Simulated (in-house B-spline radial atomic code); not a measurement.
# Og⁴⁹⁺: excited configurations in jj coupling

Wanted: excitation energies of Og⁴⁹⁺ as differences of total energies (ΔSCF).

Method: Dirac-Hartree-Fock, average of configuration, Fermi nucleus, basis-set limit. Code: in-house B-spline radial atomic code version 1.

## (1) The atom as given

| Property | Result |
| --- | --- |
| element | oganesson (Z = 118) |
| charge | +49 |
| electrons | 69 |
| configuration | 1s2 2s2 2p6 3s2 3p6 3d10 4s2 4p6 4d10 4f14 5s2 5p6 5d-1 |
| Hamiltonian | Dirac-Coulomb |
| nucleus | Fermi, rms radius 6.135 fm |

In configurations, a minus sign after the shell means j = l − 1/2 and a plus sign j = l + 1/2; the count of electrons follows.

The configuration is taken from the isoelectronic series, and need not be the lowest at this charge.

Settings, as recorded:

```ini
Z = 118
electrons = 69.0
configuration = 1s2 2s2 2p6 3s2 3p6 3d10 4s2 4p6 4d10 4f14 5s2 5p6 5d-1
hamiltonian = dirac
method = hf
spin_polarised = False
nucleus = fermi
rms_radius = 6.1351936736526005
mass_number = 295
atomic_mass = 295.216178
speed_of_light = 137.035999084
```

This reference run was done before. Its total energy is -53462.162017 hartree, and its levels are (the highest eight at most):

| orbital | occupation | energy (eV) | <r> (bohr) |
| --- | --- | --- | --- |
| 4d3/2 | 4 | -3863.90 | 0.2350 |
| 4d5/2 | 6 | -3694.54 | 0.2460 |
| 4f5/2 | 6 | -3151.62 | 0.2236 |
| 4f7/2 | 8 | -3100.43 | 0.2286 |
| 5s1/2 | 2 | -2743.93 | 0.3876 |
| 5p1/2 | 2 | -2609.26 | 0.3881 |
| 5p3/2 | 4 | -2223.78 | 0.4525 |
| 5d3/2 | 1 | -2033.83 | 0.4568 |

## (2) 1s2 2s2 2p6 3s2 3p6 3d10 4s2 4p6 4d10 4f14 5s2 5p6 9f+1

Changes to the settings of step 1:

```diff
@@ -2,3 +2,3 @@
 electrons = 69.0
-configuration = 1s2 2s2 2p6 3s2 3p6 3d10 4s2 4p6 4d10 4f14 5s2 5p6 5d-1
+configuration = 1s2 2s2 2p6 3s2 3p6 3d10 4s2 4p6 4d10 4f14 5s2 5p6 9f+1
 hamiltonian = dirac
```

From the run's result record (rounded, not every field):

```text
{
  "status": "converged",
  "iterations": 9,
  "energy [hartree]": {"total": -53404.7405243, "kinetic": 82199.6771706, "nuclear": -148191.475448, "coulomb": 13254.2464041, "exact_exchange": -667.188650644},
  "breit [hartree]": {"gaunt": 108.7556, "retardation": -10.6739, "frequency_dependence": -3.203369},
  "qed [hartree]": {"uehling": -46.84069, "wichmann_kroll": 3.02546},
  "recoil [hartree]": 0.04374748,
  "orbitals [hartree, bohr; first row names the columns]": [
    ["name", "occ", "eps", "<r>"],
    ["1s1/2", 2.0, -8258.0501, 0.0088238],
    ["2s1/2", 2.0, -1791.3773, 0.036113],
    ["2p1/2", 2.0, -1754.3862, 0.027428],
    ["2p3/2", 4.0, -1211.0294, 0.04195],
    ["3s1/2", 2.0, -542.35734, 0.096582],
    ["3p1/2", 2.0, -523.06655, 0.088619],
    ["3p3/2", 4.0, -389.0065, 0.11425],
    ["3d3/2", 4.0, -357.7147, 0.09718],
    ["3d5/2", 6.0, -336.58518, 0.1039],
    ["4s1/2", 2.0, -209.12045, 0.20615],
    ["4p1/2", 2.0, -199.25473, 0.20088],
    ["4p3/2", 4.0, -159.18422, 0.24434],
    ["4d3/2", 4.0, -143.55889, 0.23481],
    ["4d5/2", 6.0, -137.37215, 0.24572],
    ["4f5/2", 6.0, -117.42705, 0.22328],
    ["4f7/2", 8.0, -115.55943, 0.22829],
    ["5s1/2", 2.0, -102.17041, 0.38654],
    ["5p1/2", 2.0, -97.112535, 0.3868],
    ["5p3/2", 4.0, -82.959853, 0.45085],
    ["9f7/2", 1.0, -17.29558, 2.0517]
  ],
  "sum_r [bohr^k]": {"-1": 1257.433, "1": 14.9248, "2": 8.491233},
  "energy_minus_base [hartree]": 57.4214932
}
```

Wall time 3.7 s (1 thread, shared host).

energy_minus_base is the energy less that of the reference run.

## (3) 1s2 2s2 2p6 3s2 3p6 3d10 4s2 4p6 4d10 4f-5 4f+8 5s2 5p6 5d-1 7g+1

Changes to the settings of step 2:

```diff
@@ -2,3 +2,3 @@
 electrons = 69.0
-configuration = 1s2 2s2 2p6 3s2 3p6 3d10 4s2 4p6 4d10 4f14 5s2 5p6 9f+1
+configuration = 1s2 2s2 2p6 3s2 3p6 3d10 4s2 4p6 4d10 4f-5 4f+8 5s2 5p6 5d-1 7g+1
 hamiltonian = dirac
```

Results of the run:

```text
{
  "status": "converged",
  "iterations": 9,
  "energy [hartree]": {"total": -53373.8669603, "kinetic": 82178.4692046, "nuclear": -148083.795915, "coulomb": 13192.9041583, "exact_exchange": -661.444408682},
  "breit [hartree]": {"gaunt": 108.7507, "retardation": -10.67847, "frequency_dependence": -3.205818},
  "qed [hartree]": {"uehling": -46.84487, "wichmann_kroll": 3.025732},
  "recoil [hartree]": 0.04378411,
  "orbitals [hartree, bohr; first row names the columns]": [
    ["name", "occ", "eps", "<r>"],
    ["1s1/2", 2.0, -8258.9955, 0.0088239],
    ["2s1/2", 2.0, -1792.4453, 0.036115],
    ["2p1/2", 2.0, -1755.4292, 0.02743],
    ["2p3/2", 4.0, -1212.1213, 0.041954],
    ["3s1/2", 2.0, -543.59174, 0.096575],
    ["3p1/2", 2.0, -524.26423, 0.088607],
    ["3p3/2", 4.0, -390.22446, 0.11421],
    ["3d3/2", 4.0, -358.85969, 0.09712],
    ["3d5/2", 6.0, -337.83042, 0.10387],
    ["4s1/2", 2.0, -209.95858, 0.20579],
    ["4p1/2", 2.0, -200.05852, 0.20047],
    ["4p3/2", 4.0, -159.83976, 0.24369],
    ["4d3/2", 4.0, -144.14191, 0.23409],
    ["4d5/2", 6.0, -138.03669, 0.24485],
    ["4f5/2", 5.0, -118.20665, 0.22221],
    ["4f7/2", 8.0, -116.37863, 0.22712],
    ["5s1/2", 2.0, -102.36896, 0.38533],
    ["5p1/2", 2.0, -97.404806, 0.38568],
    ["5p3/2", 4.0, -83.013668, 0.44923],
    ["5d3/2", 1.0, -76.011633, 0.45286],
    ["7g9/2", 1.0, -27.293465, 1.167]
  ],
  "sum_r [bohr^k]": {"-1": 1256.52, "1": 14.2311, "2": 5.461157},
  "energy_minus_base [hartree]": 88.2950572
}
```

It took 1.6 s on 1 thread, shared host.

## (4) Run with 1s2 2s2 2p6 3s2 3p6 3d10 4s2 4p6 4d-4 4d+5 4f14 5s2 5p6 5d+1 7p-1

Changes to the settings of step 3:

```diff
@@ -2,3 +2,3 @@
 electrons = 69.0
-configuration = 1s2 2s2 2p6 3s2 3p6 3d10 4s2 4p6 4d10 4f-5 4f+8 5s2 5p6 5d-1 7g+1
+configuration = 1s2 2s2 2p6 3s2 3p6 3d10 4s2 4p6 4d-4 4d+5 4f14 5s2 5p6 5d+1 7p-1
 hamiltonian = dirac
```

Results of the run:

```text
{
  "status": "converged",
  "iterations": 9,
  "energy [hartree]": {"total": -53363.1187784, "kinetic": 82177.7266343, "nuclear": -148088.900876, "coulomb": 13208.6896188, "exact_exchange": -660.63415556},
  "breit [hartree]": {"gaunt": 108.6998, "retardation": -10.66266, "frequency_dependence": -3.199732},
  "qed [hartree]": {"uehling": -46.8547, "wichmann_kroll": 3.026467},
  "recoil [hartree]": 0.0437307,
  "orbitals [hartree, bohr; first row names the columns]": [
    ["name", "occ", "eps", "<r>"],
    ["1s1/2", 2.0, -8259.0285, 0.0088239],
    ["2s1/2", 2.0, -1792.4353, 0.036113],
    ["2p1/2", 2.0, -1755.4686, 0.027428],
    ["2p3/2", 4.0, -1212.0607, 0.041947],
    ["3s1/2", 2.0, -543.24869, 0.096565],
    ["3p1/2", 2.0, -524.00214, 0.088597],
    ["3p3/2", 4.0, -389.84387, 0.1142],
    ["3d3/2", 4.0, -358.63337, 0.09714],
    ["3d5/2", 6.0, -337.42278, 0.10395],
    ["4s1/2", 2.0, -209.61525, 0.20585],
    ["4p1/2", 2.0, -199.84602, 0.20057],
    ["4p3/2", 4.0, -159.43867, 0.24386],
    ["4d3/2", 4.0, -144.03106, 0.23419],
    ["4d5/2", 5.0, -137.80899, 0.24487],
    ["4f5/2", 6.0, -117.95133, 0.22246],
    ["4f7/2", 8.0, -115.95953, 0.22739],
    ["5s1/2", 2.0, -102.19951, 0.38549],
    ["5p1/2", 2.0, -97.132717, 0.38541],
    ["5p3/2", 4.0, -82.928566, 0.44939],
    ["5d5/2", 1.0, -73.622998, 0.46855],
    ["7p1/2", 1.0, -38.776299, 0.95583]
  ],
  "sum_r [bohr^k]": {"-1": 1256.564, "1": 14.01889, "2": 4.93784},
  "energy_minus_base [hartree]": 99.043239
}
```

Wall time 1.5 s (1 thread, shared host).

## (5) Run with 1s2 2s2 2p6 3s2 3p6 3d10 4s2 4p6 4d10 4f14 5s2 5p6 6s1

Changes to the settings of step 4:

```diff
@@ -2,3 +2,3 @@
 electrons = 69.0
-configuration = 1s2 2s2 2p6 3s2 3p6 3d10 4s2 4p6 4d-4 4d+5 4f14 5s2 5p6 5d+1 7p-1
+configuration = 1s2 2s2 2p6 3s2 3p6 3d10 4s2 4p6 4d10 4f14 5s2 5p6 6s1
 hamiltonian = dirac
```

Results of the run:

```text
{
  "status": "converged",
  "iterations": 9,
  "energy [hartree]": {"total": -53447.2239916, "kinetic": 82268.7641248, "nuclear": -148379.387817, "coulomb": 13331.336035, "exact_exchange": -667.936334519},
  "breit [hartree]": {"gaunt": 108.8336, "retardation": -10.68429, "frequency_dependence": -3.201256},
  "qed [hartree]": {"uehling": -46.87943, "wichmann_kroll": 3.02766},
  "recoil [hartree]": 0.04377047,
  "orbitals [hartree, bohr; first row names the columns]": [
    ["name", "occ", "eps", "<r>"],
    ["1s1/2", 2.0, -8256.6898, 0.0088239],
    ["2s1/2", 2.0, -1790.1308, 0.036114],
    ["2p1/2", 2.0, -1753.0994, 0.027429],
    ["2p3/2", 4.0, -1209.7821, 0.041951],
    ["3s1/2", 2.0, -541.19492, 0.096584],
    ["3p1/2", 2.0, -521.88016, 0.088625],
    ["3p3/2", 4.0, -387.84121, 0.11426],
    ["3d3/2", 4.0, -356.53673, 0.09719],
    ["3d5/2", 6.0, -335.40958, 0.10391],
    ["4s1/2", 2.0, -208.03573, 0.20616],
    ["4p1/2", 2.0, -198.14711, 0.20093],
    ["4p3/2", 4.0, -158.10432, 0.24444],
    ["4d3/2", 4.0, -142.46864, 0.23493],
    ["4d5/2", 6.0, -136.28796, 0.24585],
    ["4f5/2", 6.0, -116.32981, 0.22342],
    ["4f7/2", 8.0, -114.46284, 0.22845],
    ["5s1/2", 2.0, -101.22629, 0.38684],
    ["5p1/2", 2.0, -96.135544, 0.38725],
    ["5p3/2", 4.0, -82.039887, 0.45201],
    ["6s1/2", 1.0, -59.786624, 0.63469]
  ],
  "sum_r [bohr^k]": {"-1": 1259.027, "1": 13.51796, "2": 4.22037},
  "energy_minus_base [hartree]": 14.9380259
}
```

Wall time 1.3 s (1 thread, shared host).

## (6) Configuration 1s2 2s2 2p6 3s2 3p6 3d10 4s2 4p6 4d10 4f14 5s2 5p6 8p-1

Changes to the settings of step 5:

```diff
@@ -2,3 +2,3 @@
 electrons = 69.0
-configuration = 1s2 2s2 2p6 3s2 3p6 3d10 4s2 4p6 4d10 4f14 5s2 5p6 6s1
+configuration = 1s2 2s2 2p6 3s2 3p6 3d10 4s2 4p6 4d10 4f14 5s2 5p6 8p-1
 hamiltonian = dirac
```

Results of the run:

```text
{
  "status": "converged",
  "iterations": 9,
  "energy [hartree]": {"total": -53415.347735, "kinetic": 82219.3226096, "nuclear": -148241.555074, "coulomb": 13274.1707598, "exact_exchange": -667.286030517},
  "breit [hartree]": {"gaunt": 108.7909, "retardation": -10.67695, "frequency_dependence": -3.201747},
  "qed [hartree]": {"uehling": -46.84556, "wichmann_kroll": 3.025837},
  "recoil [hartree]": 0.04373308,
  "orbitals [hartree, bohr; first row names the columns]": [
    ["name", "occ", "eps", "<r>"],
    ["1s1/2", 2.0, -8257.6654, 0.0088239],
    ["2s1/2", 2.0, -1791.0471, 0.036114],
    ["2p1/2", 2.0, -1754.0545, 0.027428],
    ["2p3/2", 4.0, -1210.7059, 0.041951],
    ["3s1/2", 2.0, -542.05981, 0.096584],
    ["3p1/2", 2.0, -522.7741, 0.088619],
    ["3p3/2", 4.0, -388.71106, 0.11425],
    ["3d3/2", 4.0, -357.42034, 0.097182],
    ["3d5/2", 6.0, -336.28733, 0.1039],
    ["4s1/2", 2.0, -208.83679, 0.20615],
    ["4p1/2", 2.0, -198.9773, 0.20088],
    ["4p3/2", 4.0, -158.90253, 0.24435],
    ["4d3/2", 4.0, -143.27873, 0.23483],
    ["4d5/2", 6.0, -137.08982, 0.24574],
    ["4f5/2", 6.0, -117.14634, 0.2233],
    ["4f7/2", 8.0, -115.2758, 0.22832],
    ["5s1/2", 2.0, -101.90379, 0.38659],
    ["5p1/2", 2.0, -96.853357, 0.3868],
    ["5p3/2", 4.0, -82.69856, 0.45095],
    ["8p1/2", 1.0, -27.903079, 1.3309]
  ],
  "sum_r [bohr^k]": {"-1": 1257.857, "1": 14.20508, "2": 5.738092},
  "energy_minus_base [hartree]": 46.8142825
}
```

Wall time 1.4 s (1 thread, shared host).

## (7) Run with 1s2 2s2 2p6 3s2 3p6 3d10 4s2 4p6 4d10 4f14 5s2 5p6 5d+1

Changes to the settings of step 6:

```diff
@@ -2,3 +2,3 @@
 electrons = 69.0
-configuration = 1s2 2s2 2p6 3s2 3p6 3d10 4s2 4p6 4d10 4f14 5s2 5p6 8p-1
+configuration = 1s2 2s2 2p6 3s2 3p6 3d10 4s2 4p6 4d10 4f14 5s2 5p6 5d+1
 hamiltonian = dirac
```

Results of the run:

```text
{
  "status": "converged",
  "iterations": 9,
  "energy [hartree]": {"total": -53460.0181665, "kinetic": 82253.2268022, "nuclear": -148409.546423, "coulomb": 13365.0923141, "exact_exchange": -668.7908597},
  "breit [hartree]": {"gaunt": 108.814, "retardation": -10.68583, "frequency_dependence": -3.203841},
  "qed [hartree]": {"uehling": -46.83734, "wichmann_kroll": 3.025245},
  "recoil [hartree]": 0.0437619,
  "orbitals [hartree, bohr; first row names the columns]": [
    ["name", "occ", "eps", "<r>"],
    ["1s1/2", 2.0, -8256.1778, 0.0088238],
    ["2s1/2", 2.0, -1789.515, 0.036114],
    ["2p1/2", 2.0, -1752.5076, 0.027428],
    ["2p3/2", 4.0, -1209.1878, 0.041952],
    ["3s1/2", 2.0, -540.61582, 0.096594],
    ["3p1/2", 2.0, -521.30801, 0.088631],
    ["3p3/2", 4.0, -387.29564, 0.11427],
    ["3d3/2", 4.0, -355.96504, 0.097203],
    ["3d5/2", 6.0, -334.865, 0.10392],
    ["4s1/2", 2.0, -207.53724, 0.20623],
    ["4p1/2", 2.0, -197.65548, 0.20098],
    ["4p3/2", 4.0, -157.64751, 0.24452],
    ["4d3/2", 4.0, -141.99838, 0.23504],
    ["4d5/2", 6.0, -135.85671, 0.24596],
    ["4f5/2", 6.0, -115.85626, 0.22358],
    ["4f7/2", 8.0, -114.00375, 0.22862],
    ["5s1/2", 2.0, -100.86843, 0.38754],
    ["5p1/2", 2.0, -95.779092, 0.38782],
    ["5p3/2", 4.0, -81.829548, 0.45242],
    ["5d5/2", 1.0, -72.594202, 0.47225]
  ],
  "sum_r [bohr^k]": {"-1": 1259.281, "1": 13.3639, "2": 4.029075},
  "energy_minus_base [hartree]": 2.14385097
}
```

It took 1.3 s on 1 thread, shared host.

## (8) All configurations in order

| net move | configuration | energy above the reference (eV) | largest <r> (bohr) |
| --- | --- | --- | --- |
| 5d3/2 → 5d5/2 | 1s2 2s2 2p6 3s2 3p6 3d10 4s2 4p6 4d10 4f14 5s2 5p6 5d+1 | 58.337 | 0.472 |
| 5d3/2 → 6s | 1s2 2s2 2p6 3s2 3p6 3d10 4s2 4p6 4d10 4f14 5s2 5p6 6s1 | 406.48 | 0.635 |
| 5d3/2 → 8p1/2 | 1s2 2s2 2p6 3s2 3p6 3d10 4s2 4p6 4d10 4f14 5s2 5p6 8p-1 | 1273.88 | 1.33 |
| 5d3/2 → 9f7/2 | 1s2 2s2 2p6 3s2 3p6 3d10 4s2 4p6 4d10 4f14 5s2 5p6 9f+1 | 1562.52 | 2.05 |
| 4f5/2 → 7g9/2 | 1s2 2s2 2p6 3s2 3p6 3d10 4s2 4p6 4d10 4f-5 4f+8 5s2 5p6 5d-1 7g+1 | 2402.63 | 1.17 |
| 4d5/2, 5d3/2 → 5d5/2, 7p1/2 | 1s2 2s2 2p6 3s2 3p6 3d10 4s2 4p6 4d-4 4d+5 4f14 5s2 5p6 5d+1 7p-1 | 2695.10 | 0.956 |

**Reading.** The lowest of them is 5d3/2 → 5d5/2 at 58.337 eV and the highest 4d5/2, 5d3/2 → 5d5/2, 7p1/2 at 2695.10 eV. 2 of them lie more than 2 % above the ionisation threshold that Koopmans' theorem gives (2033.83 eV), where such states can decay by emitting an electron. Two partly filled shells share a symmetry and can mix in the average, which may lower the energy, for: 4d5/2, 5d3/2 → 5d5/2, 7p1/2. These are averages over configurations, without correlation, not spectroscopic levels.
